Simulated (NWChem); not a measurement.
# the pair InNH4···C2H6: a chain of runs

We compute a single-point energy (singlet C2H10InN, TPSS-D3(0)/3-21G), then the energy (singlet InNH4, TPSS-D3(0)/3-21G), then the energy (singlet C2H6, TPSS-D3(0)/3-21G), then the energy (singlet InNH4, TPSS-D3(0)/3-21G), then the energy (singlet C2H6, TPSS-D3(0)/3-21G) of C2H10InN and its partners. 

Program for the calculation: NWChem 7.3.0.

## Step 1: The molecule

C2H10InN: 14 atoms, total charge 0, spin state singlet. The two molecules were placed rigidly side by side, at 0.8 times their contact distance; the pair isn't optimised.

Bond lengths: N1–In2 2.007 Å, C7–C8 1.519 Å, N1–H3 1.006 Å, N1–H4 1.006 Å, In2–H5 1.712 Å, In2–H6 1.712 Å, C7–H9 1.093 Å, C7–H10 1.093 Å, C7–H11 1.093 Å, C8–H12 1.093 Å, C8–H13 1.093 Å, C8–H14 1.093 Å. Some angles: N1–In2–H5 115.0°, N1–In2–H6 115.0°, In2–N1–H3 124.3°, In2–N1–H4 124.3°, C7–C8–H12 111.4°, C7–C8–H13 111.4°, C7–C8–H14 111.4°, C8–C7–H9 111.4°, C8–C7–H10 111.4°, C8–C7–H11 111.4°.

## Step 2: A single-point energy at TPSS-D3(0)/3-21G (run 1)

Contents of struct.nw:

```
start struct
title "C2H10InN"
memory total 2200 mb
geometry units au noautosym nocenter noautoz
  N   -0.18749863  -1.98389118   0.08371487
  In   0.16682502   1.78875806  -0.07672288
  H   -1.14332210  -2.91439232   1.43827055
  H    0.57613970  -3.18726877  -1.17465376
  H    1.90008182   2.89349195  -2.57569671
  H   -1.31226362   3.40334006   2.30508793
  C   -5.33556612   6.51265763   0.23425045
  C   -5.29937787   7.28942955  -2.52811340
  H   -6.56275427   4.88078463   0.54214353
  H   -3.44825885   6.00296070   0.89882933
  H   -6.02456027   8.04214526   1.43817607
  H   -4.07237870   8.92132145  -2.83610097
  H   -7.18676073   7.79886192  -3.19263560
  H   -4.61013806   5.76014979  -3.73203902
end
basis spherical bse
  * library 3-21G
end
dft
  xc xtpss03 ctpss03
  disp vdw 3
  grid fine
  convergence energy 1e-08
  maxiter 100
  mulliken
  print low
end
task dft energy
```

Run with:

```bash
nwchem struct.nw > struct.out
```

What it wrote:

```text
[...]
 d= 0,ls=0.0,diis     1  -5853.0803564557 -6.18D+03  2.25D-02  6.00D-01     2.5
[...]
 d= 0,ls=0.0,diis    10  -5853.1557564570 -6.05D-09  2.83D-07  7.62D-10    18.2
         Total DFT energy =    -5853.155756456959
      One electron energy =    -8731.103186386867
           Coulomb energy =     2727.350934657358
    Exchange-Corr. energy =     -177.391582732043
 Nuclear repulsion energy =      327.992822516036
    Dispersion correction =       -0.004744511442
[...]
      Total Density - Mulliken Population Analysis
     ---------------------------------------------
    Atom       Charge   Shell Charges
 -----------   ------   -------------------------------------------------------
    1 N    7     7.83   1.99  0.38  1.84  1.30  2.33
    2 In  49    48.42   2.00  2.00  6.00  2.00  5.99  2.00  5.95  0.79  1.04  0.30  0.41  9.99  9.95
    3 H    1     0.71   0.46  0.24
    4 H    1     0.71   0.46  0.24
    5 H    1     1.16   0.40  0.77
    6 H    1     1.17   0.40  0.78
    7 C    6     6.60   1.99  0.37  1.67  1.13  1.45
    8 C    6     6.60   1.99  0.37  1.67  1.12  1.45
    9 H    1     0.81   0.48  0.33
   10 H    1     0.78   0.48  0.31
[...]
```

It took 19 s on 1 thread of Intel Xeon Platinum 8488C (Sapphire Rapids), shared host; peak memory 0.13 GiB.

## Step 3: InNH4: the energy at TPSS-D3(0)/3-21G (run 2)

Contents of input.nw:

```
start input
memory total 2200 mb

geometry noautosym nocenter noautoz
  N    -0.099220   -1.049830    0.044300
  In    0.088280    0.946570   -0.040600
  H    -0.605020   -1.542230    0.761100
  H     0.304880   -1.686630   -0.621600
  H     1.005480    1.531170   -1.363000
  H    -0.694420    1.800970    1.219800
end

basis "ao basis" spherical bse
  * library 3-21G
end

dft
  xc xtpss03 ctpss03
  disp vdw 3
  grid fine
  convergence energy 1e-08
  maxiter 100
  mulliken
  print low
end

task dft energy
```

Run with:

```bash
nwchem input.nw > input.out
```

What it wrote:

```text
[...]
 d= 0,ls=0.0,diis     1  -5773.6862885255 -5.92D+03  3.56D-02  4.43D-01     0.8
[...]
 d= 0,ls=0.0,diis    10  -5773.7440148673 -3.27D-11  8.41D-08  7.93D-12     5.8
         Total DFT energy =    -5773.744014867333
      One electron energy =    -8272.259250420300
           Coulomb energy =     2512.138854871152
    Exchange-Corr. energy =     -164.305910813939
 Nuclear repulsion energy =      150.683098039552
    Dispersion correction =       -0.000806543797
[...]
      Total Density - Mulliken Population Analysis
     ---------------------------------------------
    Atom       Charge   Shell Charges
 -----------   ------   -------------------------------------------------------
    1 N    7     7.83   1.99  0.38  1.84  1.30  2.33
    2 In  49    48.42   2.00  2.00  6.00  2.00  5.99  2.00  5.95  0.78  1.04  0.30  0.41  9.99  9.95
    3 H    1     0.71   0.46  0.24
    4 H    1     0.71   0.46  0.24
    5 H    1     1.16   0.40  0.77
    6 H    1     1.16   0.40  0.77
[...]
```

It took 6.6 s on 1 thread of Intel Xeon Platinum 8488C (Sapphire Rapids), shared host; peak memory 0.12 GiB.

## Step 4: C2H6: the energy at TPSS-D3(0)/3-21G (run 3)

Contents of c2h6.nw:

```
start c2h6
title "C2H6 TPSS"
memory total 2200 mb

geometry units angstrom noautosym nocenter noautoz
 C    -2.823460    3.446350    0.123960
 C    -2.804310    3.857400   -1.337820
 H    -3.472860    2.582800    0.286890
 H    -1.824740    3.176630    0.475640
 H    -3.188060    4.255720    0.761050
 H    -2.155010    4.720960   -1.500800
 H    -3.803070    4.126980   -1.689470
 H    -2.439580    3.048140   -1.974910
end

basis spherical bse
 C library 3-21G
 H library 3-21G
end

dft
 xc xtpss03 ctpss03
 mult 1
 disp vdw 3
 grid fine
 convergence energy 1e-08
 iterations 100
 mulliken
 noprint "final vectors analysis"
end

task dft
```

Run with:

```bash
nwchem c2h6.nw > c2h6.out
```

What it wrote:

```text
[...]
          Wavefunction type:  closed shell.
          No. of atoms     :     8
          No. of electrons :    18
[...]
          Charge           :     0
          Spin multiplicity:     1
[...]
          AO basis - number of functions:    30
[...]
              XC Information
              --------------
                  TPSS metaGGA Exchange Functional  1.000
             TPSS03 metaGGA Correlation Functional  1.000
[...]
 d= 0,ls=0.0,diis     1    -79.3946456153 -1.22D+02  9.30D-03  1.55D-01     0.6
[...]
 d= 0,ls=0.0,diis     6    -79.4123177931 -4.67D-09  1.77D-07  2.49D-11     2.5
         Total DFT energy =      -79.412317793056
      One electron energy =     -188.841972935053
           Coulomb energy =       80.179219005567
    Exchange-Corr. energy =      -13.076623086821
 Nuclear repulsion energy =       42.328516270733
    Dispersion correction =       -0.001457047482
[...]
      Total Density - Mulliken Population Analysis
     ---------------------------------------------
    Atom       Charge   Shell Charges
 -----------   ------   -------------------------------------------------------
    1 C    6     6.59   1.99  0.37  1.67  1.12  1.45
    2 C    6     6.59   1.99  0.37  1.67  1.12  1.45
    3 H    1     0.80   0.48  0.33
    4 H    1     0.80   0.48  0.33
    5 H    1     0.80   0.48  0.33
    6 H    1     0.80   0.48  0.33
    7 H    1     0.80   0.48  0.33
    8 H    1     0.80   0.48  0.32
[...]
```

Run time: 3.3 s. Hardware: 1 thread of Intel Xeon Platinum 8488C (Sapphire Rapids), shared host; peak memory 0.12 GiB.

## Step 5: InNH4 among ghost functions: a single-point energy at TPSS-D3(0)/3-21G (with ghost functions) (run 4)

Contents of mol.nw:

```
start mol
title "H4InN energy"
memory 2200 mb
geometry units angstrom noautosym nocenter noautoz
  N    -0.099220   -1.049830    0.044300
  In    0.088280    0.946570   -0.040600
  H    -0.605020   -1.542230    0.761100
  H     0.304880   -1.686630   -0.621600
  H     1.005480    1.531170   -1.363000
  H    -0.694420    1.800970    1.219800
  bqC     -2.823460     3.446350     0.123960
  bqC     -2.804310     3.857400    -1.337820
  bqH     -3.472860     2.582800     0.286890
  bqH     -1.824740     3.176630     0.475640
  bqH     -3.188060     4.255720     0.761050
  bqH     -2.155010     4.720960    -1.500800
  bqH     -3.803070     4.126980    -1.689470
  bqH     -2.439580     3.048140    -1.974910
end
basis spherical bse
  N library 3-21G
  In library 3-21G
  H library 3-21G
  bqC library C 3-21G
  bqH library H 3-21G
end
dft
  xc xtpss03 ctpss03
  disp vdw 3
  grid fine
  convergence energy 1e-08
  iterations 100
  mulliken
  print low
end
task dft
```

Run with:

```bash
nwchem mol.nw > mol.out
```

What it wrote:

```text
[...]
 d= 0,ls=0.0,diis     1  -5773.6877993851 -5.92D+03  2.19D-02  4.43D-01     2.4
[...]
 d= 0,ls=0.0,diis    10  -5773.7453032060 -1.73D-11  5.49D-08  9.11D-12    18.2
         Total DFT energy =    -5773.745303206018
      One electron energy =    -8272.208902325770
           Coulomb energy =     2512.084885267643
    Exchange-Corr. energy =     -164.303577643645
 Nuclear repulsion energy =      150.683098039552
    Dispersion correction =       -0.000806543797
[...]
      Total Density - Mulliken Population Analysis
     ---------------------------------------------
    Atom       Charge   Shell Charges
 -----------   ------   -------------------------------------------------------
    1 N    7     7.83   1.99  0.38  1.84  1.30  2.33
    2 In  49    48.42   2.00  2.00  6.00  2.00  5.99  2.00  5.95  0.79  1.04  0.30  0.41  9.99  9.95
    3 H    1     0.71   0.46  0.24
    4 H    1     0.71   0.46  0.24
    5 H    1     1.16   0.40  0.77
    6 H    1     1.17   0.40  0.77
    7 X    0     0.00  -0.00 -0.00 -0.00  0.00  0.00
    8 X    0     0.00  -0.00 -0.00 -0.00  0.00  0.00
    9 X    0     0.00  -0.00  0.00
   10 X    0    -0.00  -0.00 -0.00
[...]
```

It took 19 s on 1 thread of Intel Xeon Platinum 8488C (Sapphire Rapids), shared host; peak memory 0.13 GiB.

## Step 6: C2H6 among ghost functions: a single-point energy at TPSS-D3(0)/3-21G (with ghost functions) (run 5)

Contents of c2h6.nw:

```
echo
start c2h6
title "C2H6 energy"
memory total 2200 mb
charge 0

geometry units bohr noautosym nocenter noautoz
   C   -5.33556612   6.51265763   0.23425045
   C   -5.29937787   7.28942955  -2.52811340
   H   -6.56275427   4.88078463   0.54214353
   H   -3.44825885   6.00296070   0.89882933
   H   -6.02456027   8.04214526   1.43817607
   H   -4.07237870   8.92132145  -2.83610097
   H   -7.18676073   7.79886192  -3.19263560
   H   -4.61013806   5.76014979  -3.73203902
   bqN     -0.187499    -1.983891     0.083715
   bqIn     0.166825     1.788758    -0.076723
   bqH     -1.143322    -2.914392     1.438271
   bqH      0.576140    -3.187269    -1.174654
   bqH      1.900082     2.893492    -2.575697
   bqH     -1.312264     3.403340     2.305088
end

basis spherical bse
   C library 3-21G
   H library 3-21G
   bqN library N 3-21G
   bqIn library In 3-21G
   bqH library H 3-21G
end

dft
   xc xtpss03 ctpss03
   disp vdw 3
   grid fine
   convergence energy 1e-08
   maxiter 100
   mulliken
   print low
end

task dft energy
```

Run with:

```bash
nwchem c2h6.nw > c2h6.out
```

What it wrote:

```text
[...]
 d= 0,ls=0.0,diis     1    -79.3956802852 -1.22D+02  3.59D-03  1.56D-01     1.9
[...]
 d= 0,ls=0.0,diis     6    -79.4133425343 -4.88D-09  3.92D-07  9.35D-10     9.8
         Total DFT energy =      -79.413342534282
      One electron energy =     -188.826582218064
           Coulomb energy =       80.159995449463
    Exchange-Corr. energy =      -13.073811958243
 Nuclear repulsion energy =       42.328513240199
    Dispersion correction =       -0.001457047637
[...]
      Total Density - Mulliken Population Analysis
     ---------------------------------------------
    Atom       Charge   Shell Charges
 -----------   ------   -------------------------------------------------------
    1 C    6     6.61   1.99  0.37  1.67  1.13  1.46
    2 C    6     6.59   1.99  0.37  1.67  1.12  1.45
    3 H    1     0.80   0.48  0.32
    4 H    1     0.77   0.48  0.29
    5 H    1     0.80   0.48  0.32
    6 H    1     0.80   0.48  0.32
    7 H    1     0.80   0.48  0.32
    8 H    1     0.79   0.48  0.31
    9 X    0    -0.00   0.00  0.00 -0.00 -0.00 -0.00
   10 X    0     0.02  -0.00 -0.00  0.00 -0.00 -0.00 -0.00  0.00 -0.00 -0.00  0.01  0.01 -0.00  0.00
[...]
```

Wall time 11 s (1 thread of Intel Xeon Platinum 8488C (Sapphire Rapids), shared host); peak memory 0.13 GiB.

## Step 7: Summary of results

| quantity | value |
| --- | --- |
| run 1, TPSS-D3(0)/3-21G: total energy | -5853.15576 Eh |
| run 1, TPSS-D3(0)/3-21G: dispersion energy | -12.46 kJ/mol |
| InNH4: total energy | -5773.74401 Eh |
| InNH4: dispersion energy | -2.12 kJ/mol |
| C2H6: total energy | -79.41232 Eh |
| C2H6: dipole moment | 0.00 D |
| C2H6: dispersion energy | -3.83 kJ/mol |
| InNH4 among ghost functions: total energy | -5773.74530 Eh |
| InNH4 among ghost functions: dispersion energy | -2.12 kJ/mol |
| C2H6 among ghost functions: total energy | -79.41334 Eh |
| C2H6 among ghost functions: dispersion energy | -3.83 kJ/mol |
| interaction energy of the rigid parts InNH4 and C2H6 (parts in their own basis; closest atoms 1.93 Å apart) | 0.016 eV |
| interaction energy of the rigid parts InNH4 and C2H6 (parts in the whole basis, counterpoise; closest atoms 1.93 Å apart) | 0.079 eV |

**Reading.** The interaction energy of the rigid parts InNH4 and C2H6 (parts in their own basis; closest atoms 1.93 Å apart) is 0.02 eV (1.5 kJ/mol). Without counterpoise this holds the superposition error of the basis. The interaction energy of the rigid parts InNH4 and C2H6 (parts in the whole basis, counterpoise; closest atoms 1.93 Å apart) is 0.08 eV (7.6 kJ/mol): the parts repel at this shape. The basis-set superposition error is 6.1 kJ/mol. Mulliken charges (run 1, TPSS-D3(0)/3-21G) run from -0.83 on N1 to +0.58 on In2. Relativity is left out (run 1, TPSS-D3(0)/3-21G) although the molecule holds a heavy atom. Mulliken charges (InNH4) run from -0.83 on N1 to +0.58 on In2; they depend strongly on the basis.
